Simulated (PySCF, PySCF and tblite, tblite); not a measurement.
# C₅HClN₂O₂: a path driven as rotation about a bond, and NMR exchange

Aim: the barrier and rate of rotation about a bond in C₅HClN₂O₂ (`N#CC(=O)/C(Cl)=C(/O)C#N`), and what it does to NMR lines.

Computed with tblite 0.8.0 (tight binding) and PySCF 2.14.0 (DFT, with response routines of our own); each step states its level. Atoms count from 0 throughout.

## 1. The starting structure

11 atoms, charge 0, multiplicity 1; geometry from: force field or distance geometry start.

Bonds of the start (Å): C1–C2 1.44, C2–C4 1.51, C2–O3 1.24, C4–C6 1.34, C4–Cl5 1.74, C6–C8 1.43, C6–O7 1.39, C8–N9 1.16, N0–C1 1.18, O7–H10 0.98.

## 2. GFN2-xTB relaxation, start minimum

The job: settings as JSON, then the geometry in Å.

```
{"job": {"xc": "GFN2-xTB", "basis": "xTB", "kind": "relax"}, "charge": 0, "multiplicity": 1}
N      3.468000    -1.120900    -0.503000
C      2.487800    -0.472100    -0.437100
C      1.267700     0.286000    -0.322300
O      1.323700     1.520700    -0.387500
C     -0.054900    -0.421800    -0.168200
Cl    -0.091900    -2.106500    -0.616700
C     -1.186500     0.168000     0.255500
O     -2.376100    -0.542300     0.366100
C     -1.250400     1.528200     0.679800
N     -1.342900     2.627100     1.052100
H     -2.238900    -1.463700     0.055400
```

Started as:

```
$ OMP_NUM_THREADS=1 python ens_run.py task.json out
```

The driver reads the study from task.json and runs its stages one after another.

Log:

```text
step      E/eV     max force
  0    -805.33257    3.888
  1    -804.87982   13.740
  2    -805.51479    2.116
  3    -805.52699    1.822
  4    -805.56871    1.350
  5    -805.56267    1.742
  6    -805.59274    0.425
  7    -805.60052    0.283
  8    -805.60880    0.279
  9    -805.61138    0.161
 10    -805.61519    0.203
 11    -805.61838    0.210
 12    -805.62074    0.174
 13    -805.62235    0.136
 14    -805.62426    0.206
 15    -805.62654    0.256
 16    -805.62847    0.230
 17    -805.62950    0.109
 18    -805.63004    0.103
 19    -805.63074    0.131
 20    -805.63163    0.155
 21    -805.63238    0.120
 22    -805.63284    0.055
 23    -805.63321    0.086
 24    -805.63371    0.108
 25    -805.63441    0.128
 26    -805.63536    0.120
 27    -805.63645    0.108
 28    -805.63745    0.110
 29    -805.63822    0.106
 30    -805.63881    0.081
 31    -805.63931    0.080
 32    -805.63994    0.122
 33    -805.64091    0.153
 34    -805.64227    0.200
 35    -805.64388    0.180
 36    -805.64530    0.089
 37    -805.64615    0.094
 38    -805.64669    0.094
 39    -805.64720    0.140
 40    -805.64755    0.084
 41    -805.64793    0.052
 42    -805.64812    0.035
 43    -805.64823    0.030
 44    -805.64841    0.041
 45    -805.64864    0.064
 46    -805.64894    0.064
 47    -805.64924    0.076
 48    -805.64948    0.052
 49    -805.64962    0.043
 50    -805.64972    0.054
 51    -805.64983    0.039
 52    -805.64994    0.054
 53    -805.65008    0.052
 54    -805.65023    0.074
 55    -805.65038    0.078
 56    -805.65049    0.051
 57    -805.65057    0.024
 58    -805.65064    0.033
 59    -805.65069    0.028
 60    -805.65072    0.017
 61    -805.65072    0.007
 62    -805.65073    0.007
 63    -805.65073    0.006
 64    -805.65073    0.006
 65    -805.65074    0.006
 66    -805.65074    0.009
 67    -805.65074    0.007
 68    -805.65074    0.002
```

Gain 0.318 eV; displacement 0.22 Å root mean square.

## 3. Relaxed scan, rotation

The job: settings as JSON, then the geometry in Å.

```
{"job": {"xc": "GFN2-xTB", "basis": "xTB", "coordinate": [["t", [4, 6, 7, 10], 0.5], ["t", [8, 6, 7, 10], 0.5]], "kind": "drive"}, "charge": 0, "multiplicity": 1}
N      3.310145    -1.135295    -0.840268
C      2.403635    -0.504656    -0.543379
C      1.262618     0.316462    -0.162574
O      1.367301     1.498383     0.072628
C      0.006303    -0.427254    -0.095939
Cl     0.029370    -2.134230    -0.466524
C     -1.181502     0.150867     0.242920
O     -2.331100    -0.505033     0.311911
C     -1.260666     1.541468     0.553183
N     -1.410580     2.644912     0.814202
H     -2.190100    -1.442954     0.087877
```

Log:

```text
point  coordinate     E/eV
  0    -75.400     -805.62233
  1    -60.800     -805.54488
  2    -45.900     -805.43801
  3    -30.800     -805.32987
  4    -15.400     -805.24848
  5      0.100     -805.21916
  6     15.500     -805.24926
  7     30.800     -805.31786
  8     45.800     -805.39945
  9     60.600     -805.47150
 10     75.400     -805.51912
 11     90.100     -805.53665
```

The highest point is number 5, 9.3 kcal/mol above the first.

## 4. Nudged elastic band, leg 1

The job, as its differences from that of step 3:

```diff
@@ -1,2 +1,2 @@
-{"job": {"xc": "GFN2-xTB", "basis": "xTB", "coordinate": [["t", [4, 6, 7, 10], 0.5], ["t", [8, 6, 7, 10], 0.5]], "kind": "drive"}, "charge": 0, "multiplicity": 1}
+{"job": {"xc": "GFN2-xTB", "basis": "xTB", "kind": "neb"}, "charge": 0, "multiplicity": 1}
 N      3.310145    -1.135295    -0.840268
```

Log:

```text
image   E - E0 / eV
  0       0.0000
  1       0.0872
  2       0.3198
  3       0.4311
  4       0.2773
  5       0.1385
  6       0.1134
```

The highest point is number 3, 9.9 kcal/mol above the first.

## 5. Saddle search, leg 1

The job: settings as JSON, then the geometry in Å.

```
{"job": {"xc": "GFN2-xTB", "basis": "xTB", "kind": "saddle"}, "charge": 0, "multiplicity": 1}
N      3.412185    -1.065441    -0.829797
C      2.476736    -0.478519    -0.533244
C      1.309160     0.304127    -0.154290
O      1.381430     1.464881     0.165441
C      0.053213    -0.469332    -0.203679
Cl     0.158064    -2.126779    -0.664846
C     -1.149413     0.082353     0.101596
O     -2.309148    -0.605992    -0.045213
C     -1.264307     1.439829     0.520430
N     -1.477009     2.506087     0.881884
H     -2.590911    -1.051214     0.761718
```

Log:

```text
step      E/eV     max force
  0    -805.21961   0.0426
  1    -805.22011   0.0265
  2    -805.22012   0.0014
lowest wavenumbers (cm-1): -560.4 33.0 82.8 104.0 144.9 197.2
```

Point group C1; 1 imaginary mode, 560i cm⁻¹, carried by H10. Steps downhill from it reached both ends.

## 6. Shieldings, start: CAM-B3LYP/pcSseg-1

The job: settings as JSON, then the geometry in Å.

```
{"job": {"kind": "nmr", "xc": "CAM-B3LYP", "basis": "pcSseg-1", "pop": false}, "charge": 0, "multiplicity": 1}
N      3.310145    -1.135295    -0.840268
C      2.403635    -0.504656    -0.543379
C      1.262618     0.316462    -0.162574
O      1.367301     1.498383     0.072628
C      0.006303    -0.427254    -0.095939
Cl     0.029370    -2.134230    -0.466524
C     -1.181502     0.150867     0.242920
O     -2.331100    -0.505033     0.311911
C     -1.260666     1.541468     0.553183
N     -1.410580     2.644912     0.814202
H     -2.190100    -1.442954     0.087877
```

Log:

```text
coarse grid: 11976 points
cycle   1  E = -910.5086882674  dE =  2.250e+00  |g| = 1.274e+00  |ddm| = 3.669e+00
cycle   2  E = -909.5772427522  dE =  9.314e-01  |g| = 2.566e+00  |ddm| = 3.952e+00
cycle   3  E = -910.8587734723  dE = -1.282e+00  |g| = 1.405e-01  |ddm| = 2.826e+00
cycle   4  E = -910.8606669068  dE = -1.893e-03  |g| = 1.150e-01  |ddm| = 2.077e-01
cycle   5  E = -910.8630839014  dE = -2.417e-03  |g| = 2.110e-02  |ddm| = 1.044e-01
cycle   6  E = -910.8631708387  dE = -8.694e-05  |g| = 1.240e-02  |ddm| = 2.749e-02
cycle   7  E = -910.8632021771  dE = -3.134e-05  |g| = 3.419e-03  |ddm| = 1.543e-02
cycle   8  E = -910.8632059401  dE = -3.763e-06  |g| = 1.659e-03  |ddm| = 7.065e-03
final grid: 117560 points
cycle   9  E = -910.9569936851  dE = -2.218e-05  |g| = 3.860e-03  |ddm| = 1.683e-02
cycle  10  E = -910.9569898534  dE =  3.832e-06  |g| = 5.999e-03  |ddm| = 7.905e-03
cycle  11  E = -910.9569965428  dE = -6.689e-06  |g| = 5.317e-04  |ddm| = 4.973e-03
cycle  12  E = -910.9569965946  dE = -5.179e-08  |g| = 2.814e-04  |ddm| = 6.327e-04
cycle  13  E = -910.9569966102  dE = -1.564e-08  |g| = 9.996e-05  |ddm| = 3.440e-04
cycle  14  E = -910.9569966127  dE = -2.443e-09  |g| = 4.413e-05  |ddm| = 1.426e-04
cycle  15  E = -910.9569966132  dE = -4.816e-10  |g| = 2.009e-05  |ddm| = 5.407e-05
converged SCF energy = -910.9569966132

GIAO shielding tensors (ppm)
atom      isotropic    diamagn.    paramagn.     s11        s22        s33       span
  0 N      -62.967     339.244    -402.211   -229.518   -201.118    241.734    471.252
  1 C       67.812     262.719    -194.907    -50.775    -38.829    293.041    343.816
  2 C       14.139     240.734    -226.595    -96.072     55.713     82.774    178.846
  3 O     -310.775     399.981    -710.756   -863.332   -441.202    372.208   1235.540
  4 C       50.948     262.328    -211.380    -35.892     85.284    103.450    139.342
  5 Cl     769.551    1148.345    -378.794    607.180    769.017    932.458    325.279
  6 C       35.264     247.798    -212.534    -72.163     57.673    120.281    192.445
  7 O      175.909     383.819    -207.910    100.302    163.850    263.577    163.275
  8 C       69.177     259.111    -189.934    -46.974    -42.375    296.880    343.855
  9 N      -87.482     339.430    -426.912   -245.972   -238.378    221.905    467.877
 10 H       25.111      31.024      -5.913     15.899     27.292     32.142     16.242
```

Wall time 29 s (1 thread of Arm Neoverse V1, shared host); peak memory 0.9 GiB.

In short: HOMO -9.75 eV, LUMO -2.77 eV; dipole 4.68 D.

## 7. Shieldings, saddle of leg 1: CAM-B3LYP/pcSseg-1

The job: settings as JSON, then the geometry in Å.

```
{"job": {"kind": "nmr", "xc": "CAM-B3LYP", "basis": "pcSseg-1", "pop": false}, "charge": 0, "multiplicity": 1}
N      3.422217    -1.040605    -0.845384
C      2.478502    -0.472135    -0.539314
C      1.305607     0.292984    -0.141379
O      1.374752     1.446927     0.203655
C      0.049343    -0.480398    -0.200908
Cl     0.150399    -2.134769    -0.672831
C     -1.150368     0.079968     0.100561
O     -2.321030    -0.592614    -0.033457
C     -1.256305     1.442583     0.504532
N     -1.469124     2.512723     0.854084
H     -2.583993    -1.054664     0.770439
```

Log:

```text
coarse grid: 11976 points
cycle   1  E = -910.4946227990  dE =  2.221e+00  |g| = 1.282e+00  |ddm| = 3.665e+00
cycle   2  E = -909.5985423989  dE =  8.961e-01  |g| = 2.537e+00  |ddm| = 3.901e+00
cycle   3  E = -910.8455347740  dE = -1.247e+00  |g| = 1.560e-01  |ddm| = 2.736e+00
cycle   4  E = -910.8476783145  dE = -2.144e-03  |g| = 1.239e-01  |ddm| = 2.090e-01
cycle   5  E = -910.8504649134  dE = -2.787e-03  |g| = 1.574e-02  |ddm| = 1.150e-01
cycle   6  E = -910.8505281235  dE = -6.321e-05  |g| = 7.297e-03  |ddm| = 2.476e-02
cycle   7  E = -910.8505397212  dE = -1.160e-05  |g| = 3.295e-03  |ddm| = 1.131e-02
cycle   8  E = -910.8505426641  dE = -2.943e-06  |g| = 1.512e-03  |ddm| = 5.091e-03
final grid: 117560 points
cycle   9  E = -910.9450370874  dE = -2.120e-05  |g| = 3.915e-03  |ddm| = 1.468e-02
cycle  10  E = -910.9450323904  dE =  4.697e-06  |g| = 6.448e-03  |ddm| = 7.994e-03
cycle  11  E = -910.9450400286  dE = -7.638e-06  |g| = 5.186e-04  |ddm| = 5.144e-03
cycle  12  E = -910.9450400767  dE = -4.812e-08  |g| = 2.464e-04  |ddm| = 6.558e-04
cycle  13  E = -910.9450400882  dE = -1.149e-08  |g| = 1.008e-04  |ddm| = 2.418e-04
cycle  14  E = -910.9450400901  dE = -1.953e-09  |g| = 3.527e-05  |ddm| = 1.082e-04
cycle  15  E = -910.9450400904  dE = -2.590e-10  |g| = 9.426e-06  |ddm| = 3.837e-05
converged SCF energy = -910.9450400904

GIAO shielding tensors (ppm)
atom      isotropic    diamagn.    paramagn.     s11        s22        s33       span
  0 N      -67.162     338.875    -406.037   -235.067   -202.657    236.237    471.303
  1 C       67.940     262.114    -194.174    -50.314    -39.278    293.412    343.726
  2 C       11.847     240.998    -229.151    -98.469     53.699     80.311    178.781
  3 O     -343.622     400.007    -743.629   -925.811   -473.352    368.296   1294.107
  4 C       33.714     259.967    -226.253    -67.959     63.061    106.039    173.998
  5 Cl     707.787    1147.012    -439.225    523.981    729.313    870.068    346.087
  6 C       36.785     245.472    -208.687    -67.000     66.493    110.864    177.864
  7 O      229.967     383.071    -153.104    169.570    208.538    311.794    142.224
  8 C       66.436     260.305    -193.869    -52.578    -46.142    298.028    350.606
  9 N      -84.532     339.607    -424.139   -239.221   -220.971    206.596    445.817
 10 H       28.705      28.685       0.020     22.111     23.718     40.285     18.174
```

Run time: 29 s. Hardware: 1 thread of Arm Neoverse V1, shared host; peak memory 0.96 GiB.

Key values: HOMO -9.94 eV, LUMO -2.99 eV; dipole 4.38 D.

## 8. Shieldings, end: CAM-B3LYP/pcSseg-1

The job: settings as JSON, then the geometry in Å.

```
{"job": {"kind": "nmr", "xc": "CAM-B3LYP", "basis": "pcSseg-1", "pop": false}, "charge": 0, "multiplicity": 1}
N      3.495238    -0.920828    -0.937538
C      2.522977    -0.416982    -0.608525
C      1.316933     0.275723    -0.180988
O      1.325011     1.440522     0.147872
C      0.117026    -0.565132    -0.188937
Cl     0.263472    -2.208653    -0.684280
C     -1.092710    -0.062384     0.186940
O     -2.193768    -0.825411     0.182697
C     -1.231756     1.293384     0.597720
N     -1.510074     2.348264     0.949379
H     -2.975219    -0.334230     0.472353
```

Log:

```text
coarse grid: 11976 points
cycle   1  E = -910.5135433745  dE =  2.238e+00  |g| = 1.262e+00  |ddm| = 3.703e+00
cycle   2  E = -909.6518511446  dE =  8.617e-01  |g| = 2.492e+00  |ddm| = 3.825e+00
cycle   3  E = -910.8554650761  dE = -1.204e+00  |g| = 1.462e-01  |ddm| = 2.668e+00
cycle   4  E = -910.8574637811  dE = -1.999e-03  |g| = 1.182e-01  |ddm| = 2.113e-01
cycle   5  E = -910.8600505679  dE = -2.587e-03  |g| = 1.841e-02  |ddm| = 1.068e-01
cycle   6  E = -910.8601258244  dE = -7.526e-05  |g| = 1.013e-02  |ddm| = 2.547e-02
cycle   7  E = -910.8601474111  dE = -2.159e-05  |g| = 3.207e-03  |ddm| = 1.367e-02
cycle   8  E = -910.8601508160  dE = -3.405e-06  |g| = 1.805e-03  |ddm| = 6.434e-03
final grid: 117560 points
cycle   9  E = -910.9543560665  dE = -2.046e-05  |g| = 4.594e-03  |ddm| = 1.532e-02
cycle  10  E = -910.9543494807  dE =  6.586e-06  |g| = 7.572e-03  |ddm| = 9.287e-03
cycle  11  E = -910.9543600077  dE = -1.053e-05  |g| = 5.181e-04  |ddm| = 6.032e-03
cycle  12  E = -910.9543600530  dE = -4.523e-08  |g| = 2.919e-04  |ddm| = 6.581e-04
cycle  13  E = -910.9543600691  dE = -1.611e-08  |g| = 1.049e-04  |ddm| = 2.873e-04
cycle  14  E = -910.9543600714  dE = -2.323e-09  |g| = 4.187e-05  |ddm| = 1.406e-04
cycle  15  E = -910.9543600718  dE = -4.202e-10  |g| = 1.581e-05  |ddm| = 4.476e-05
converged SCF energy = -910.9543600718

GIAO shielding tensors (ppm)
atom      isotropic    diamagn.    paramagn.     s11        s22        s33       span
  0 N      -65.585     338.975    -404.560   -232.245   -202.735    238.227    470.473
  1 C       67.932     261.781    -193.849    -50.533    -39.487    293.816    344.350
  2 C       11.057     240.590    -229.534    -97.191     49.130     81.231    178.422
  3 O     -308.231     400.821    -709.053   -850.154   -441.114    366.574   1216.727
  4 C       48.561     258.028    -209.467    -37.992     71.093    112.583    150.576
  5 Cl     731.132    1146.391    -415.259    553.690    752.266    887.438    333.748
  6 C       38.028     247.080    -209.052    -63.065     57.682    119.467    182.532
  7 O      178.083     383.069    -204.985     98.157    196.774    239.319    141.162
  8 C       66.872     260.824    -193.952    -55.019    -43.982    299.617    354.635
  9 N      -85.604     339.806    -425.410   -235.722   -228.775    207.686    443.408
 10 H       26.247      27.958      -1.710     19.668     24.312     34.762     15.095
```

Wall time 29 s (1 thread of Arm Neoverse V1, shared host); peak memory 0.92 GiB.

Key values: HOMO -9.51 eV, LUMO -2.74 eV; dipole 4.66 D.

## 9. Barriers, rates and exchange

The job: settings as JSON, then the geometry in Å.

```
{"job": {"smiles": "N#CC(=O)C(Cl)=C(O)C#N", "charge": 0, "mult": 1, "motion": "rotation", "what": "enol ether", "atoms": [6, 7], "drives": [{"terms": [["t", [4, 6, 7, 10], 0.5], ["t", [8, 6, 7, 10], 0.5]], "by": 180, "n": 12}], "study": "path", "level": {"kind": "nmr", "xc": "CAM-B3LYP", "basis": "pcSseg-1"}, "fields": [250, 700, 800], "first": 3, "seed": 1, "kind": "path"}, "charge": 0, "multiplicity": 1}
N      3.310145    -1.135295    -0.840268
C      2.403635    -0.504656    -0.543379
C      1.262618     0.316462    -0.162574
O      1.367301     1.498383     0.072628
C      0.006303    -0.427254    -0.095939
Cl     0.029370    -2.134230    -0.466524
C     -1.181502     0.150867     0.242920
O     -2.331100    -0.505033     0.311911
C     -1.260666     1.541468     0.553183
N     -1.410580     2.644912     0.814202
H     -2.190100    -1.442954     0.087877
```

Log:

```text
stationary points (kcal/mol above the start)
  n  kind          group   xTB      DFT    lowest mode
  0  minimum      Cs       0.00     0.00      42.0
  1  saddle       C1       9.93     7.54    -560.4
  2  minimum      Cs       2.62     1.71      40.8

GFN2-xTB energies: T/K, barrier G, reaction G (kcal/mol), k forward, k back (1/s)
 150.00     8.93     2.49      0.612   2.59e+03
 200.00     8.91     2.47   1.53e+03   7.62e+05
 250.00     8.90     2.44   1.74e+05   2.38e+07
 298.15     8.89     2.42   3.77e+06   2.23e+08
 350.00     8.89     2.39   4.08e+07   1.26e+09
 400.00     8.90     2.36   2.27e+08   4.41e+09
 500.00     8.95     2.29   2.56e+09   2.57e+10

CAM-B3LYP/pcSseg-1 + D3(BJ) energies: T/K, barrier G, reaction G (kcal/mol), k forward, k back (1/s)
 150.00     6.53     1.58   1.89e+03   3.77e+05
 200.00     6.52     1.56   6.33e+05   3.19e+07
 250.00     6.50     1.53   2.16e+07   4.73e+08
 298.15     6.50     1.51   2.15e+08   2.74e+09
 350.00     6.50     1.48   1.28e+09   1.07e+10
 400.00     6.51     1.45   4.63e+09   2.86e+10
 500.00     6.55     1.38   2.85e+10   1.15e+11
```

Barriers by level (kcal/mol; entropies in cal/(mol K)). Zero-point and thermal terms come from xTB in every row. ΔG‡ leaves symmetry out; the rate counts equivalent paths (a factor of 2); effective ΔG‡, where given, is the barrier that would give that rate by Eyring's equation alone:

```
                      level   ΔE‡  with zero-point   ΔH‡  ΔS‡  ΔG‡ (298 K)  ΔE of reaction  k at 298 K (1/s)  effective ΔG‡
                   GFN2-xTB  9.93             8.97  8.93  0.1         8.89            2.62           3.8e+06           8.48
CAM-B3LYP/pcSseg-1 + D3(BJ)  7.54             6.58  6.53  0.1         6.50            1.71           2.2e+08           6.09
```

Sites that the driver pairs across this motion, and where their lines would merge (no couplings; faster rotations or exchange between molecules can average them sooner):

```
nucleus        sites: shielding (ppm)  proton frequency (MHz)  spread (Hz)  coalescence (K)  lines at 298 K
     ¹H  H10: 25.11; H10 (end): 26.25                     800          909        not given               –
    ¹³C      C2: 14.1; C2 (end): 11.1                     800          620        not given               –
    ¹³C      C6: 35.3; C6 (end): 38.0                     800          556        not given               –
    ¹³C      C4: 50.9; C4 (end): 48.6                     800          480        not given               –
    ¹³C      C8: 69.2; C8 (end): 66.9                     800          464        not given               –
    ¹⁷O  O3: -310.8; O3 (end): -308.2                     800          276        not given               –
    ¹⁷O    O7: 175.9; O7 (end): 178.1                     800          236        not given               –
    ¹⁵N    N0: -63.0; N0 (end): -65.6                     800          212        not given               –
```

A dash: the driver gave no coalescence for this row (it judged the minor form too scarce).

Rows that set an atom against itself at the end compare its shielding in the two forms.

Lines of quadrupolar nuclei are broad, so their coalescence could hardly be seen.

## 10. Nudged elastic band

The job: settings as JSON, then the geometry in Å.

```
{"job": {"spring": 50, "steps": 30, "start": "idpp", "xc": "GFN2-xTB", "basis": "xTB", "kind": "neb"}, "charge": 0, "multiplicity": 1}
N      3.310145    -1.135295    -0.840268
C      2.403635    -0.504656    -0.543379
C      1.262618     0.316462    -0.162574
O      1.367301     1.498383     0.072628
C      0.006303    -0.427254    -0.095939
Cl     0.029370    -2.134230    -0.466524
C     -1.181502     0.150867     0.242920
O     -2.331100    -0.505033     0.311911
C     -1.260666     1.541468     0.553183
N     -1.410580     2.644912     0.814202
H     -2.190100    -1.442954     0.087877
```

Log:

```text
image   E - E0 / eV
  0       0.0000
  1       0.1013
  2       0.5022
  3       1.1879
  4       0.5886
  5       0.1905
  6       0.1134
```

This input is unsound on purpose: springs far too stiff.

The run did not converge, so its numbers are no properties of the molecule.

## 11. Results

| quantity | value |
| --- | --- |
| barrier (CAM-B3LYP/pcSseg-1 + D3(BJ)) | ΔE‡ 7.5, ΔG‡(298 K) 6.5 kcal/mol |
| barrier (GFN2-xTB) | ΔE‡ 9.9 kcal/mol |
| rate at 298 K | 2.2e+08 s⁻¹ |
| end of the path | 1.7 kcal/mol from the start |
| stages that failed or stayed incomplete | 1 |

**Reading.** DFT puts the top 7.5 kcal/mol above the start (xTB: 9.9); the rate from the DFT barrier is 2.2e+08 s⁻¹ at 298 K. An error of 1.4 kcal/mol changes that rate tenfold.
